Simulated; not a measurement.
# Mg10Si4Sn: levels at named points, part 2 of 2

Aim: the gap, band edges and levels at named points of Mg10Si4Sn.

DFT PBEsol, scalar-relativistic, plane waves, PAW. Earlier steps stand in the parts before.

## (5) The run at PBEsol

input.yaml reads:

```yaml
crystal:
  lattice:
    - [0.0, 6.4149282499, 0.0]
    - [3.2053873716, 3.2074641249, 6.4107747431]
    - [6.4107747431, 3.2074641249, -3.2053873716]
  atoms:
    - { symbol: Mg, position: [0.0515834432, 0.3087311262, 0.1044731396] }
    - { symbol: Mg, position: [0.25, 0.5, 0.5] }
    - { symbol: Mg, position: [0.464787709, 0.6912688738, 0.8955268604] }
    - { symbol: Mg, position: [0.6396854306, 0.8955268604, 0.3087311262] }
    - { symbol: Mg, position: [0.8439434172, 0.1044731396, 0.6912688738] }
    - { symbol: Mg, position: [0.1560565828, 0.8955268604, 0.3087311262] }
    - { symbol: Mg, position: [0.3603145694, 0.1044731396, 0.6912688738] }
    - { symbol: Mg, position: [0.535212291, 0.3087311262, 0.1044731396] }
    - { symbol: Mg, position: [0.75, 0.5, 0.5] }
    - { symbol: Mg, position: [0.9484165568, 0.6912688738, 0.8955268604] }
    - { symbol: Sn, position: [0.0, 0.0, 0.0] }
    - { symbol: Si, position: [0.1980591776, 0.2019085178, 0.401973127] }
    - { symbol: Si, position: [0.3999676954, 0.401973127, 0.7980914822] }
    - { symbol: Si, position: [0.6000323046, 0.598026873, 0.2019085178] }
    - { symbol: Si, position: [0.8019408224, 0.7980914822, 0.598026873] }
basis:
  ecutwfc: 420
kpoints:
  mp_grid: { grid: [8, 8, 8] }
  band_path: { path: [[0.0, 0.0, 0.0], [0.0, 0.5, 0.5]], npoints: 1 }
hamiltonian:
  xc: pbesol
scf:
  occupations: { method: gaussian, width: 0.01 }
  n_extra_bands: 10
output:
  forces: true
  stress: true
  eigenvalues: true
```

On the command line:

```bash
$ dft run input.yaml --threads 4 --pin off --max-ram 10240MiB --backend cpu --events-out ev --progress --plain --runs-dir out
```

What it wrote, shortened:

```text
Warning: RAYON_NUM_THREADS=4 ignored (pool sized by the plan → 4); use --threads N
scf.n_extra_bands = 10 over 65 filled bands (N_el = 130.0): the run solves 75 bands
[...]
Pseudopotentials: kind: paw
Pseudopotential: Mg, paw, valence charge 10, recommended cutoff 420 eV (normal), Mg.paw
Pseudopotential: Sn, paw, valence charge 14, recommended cutoff 420 eV (normal), Sn.paw
Pseudopotential: Si, paw, valence charge 4, recommended cutoff 420 eV (normal), Si.paw
[...]
  atom   5  Mg     0.00494336     0.00341965    -0.00157456
  atom   6  Mg    -0.00494336    -0.00341965     0.00157456
  atom   7  Mg     0.00494336    -0.00341965    -0.00157456
  atom   8  Mg    -0.00157456     0.00341965    -0.00494336
[...]
--- Stress (GPa, compression-positive) ---
       -0.044489       0.000000       0.000000
        0.000000      -0.017849       0.000000
       -0.000000       0.000000      -0.044489
  P = ⅓ Tr σ = -0.0356 GPa (-0.356 kbar)
--- Band table (eV; the first three rows and the last of 78) ---
[...]
```

Wall time 36 s (4 threads of Arm Neoverse V1, shared host); peak memory 1.6 GiB.

Levels at named points, in eV from the top of the last band filled by count:

```
  point  band 63  band 64  band 65  band 66  band 67  band 68
      Γ    -0.01     0.00     0.00     1.69     2.25     2.25
bottom*    -1.49    -1.35    -1.35     0.11     0.31     1.48
```

* Points where the relaxation's level has its edges, typed into the path; another level's edges can lie beside them.

## (6) The ladder

```
 level  k mesh  gap (eV)  least direct gap (eV)  top at           bottom at  CPU time (s)
PBEsol   8×8×8      0.11                   0.50       Γ  (0.00, 0.50, 0.50)           140
```

Gaps are by band count over the mesh and the named points; a gap of 0 means that the bands overlap or touch.

## (7) Summary of results

The summary covers parts 1 to 2. Changes of volume or cell count from the first structure of part 1.

| quantity | value |
| --- | --- |
| relaxed cell (conventional) | a = 10.136 Å, b = 10.136 Å, c = 6.415 Å, α = 90.00°, β = 90.00°, γ = 90.00° |
| space group (0.01 Å) | I4/m (No. 87) |
| volume | 21.97 Å³/atom |
| formation energy (elements from runs with the same settings, not shown) | -0.16 eV/atom |
| gap, PBEsol | 0.11 eV, indirect |

**Reading.** The relaxed volume is 2.2 % smaller than at the start. At PBEsol the gap is 0.11 eV, from Γ to (0.00, 0.50, 0.50).

Spin-orbit coupling is left out, though the cell holds Sn; it can move the gap.
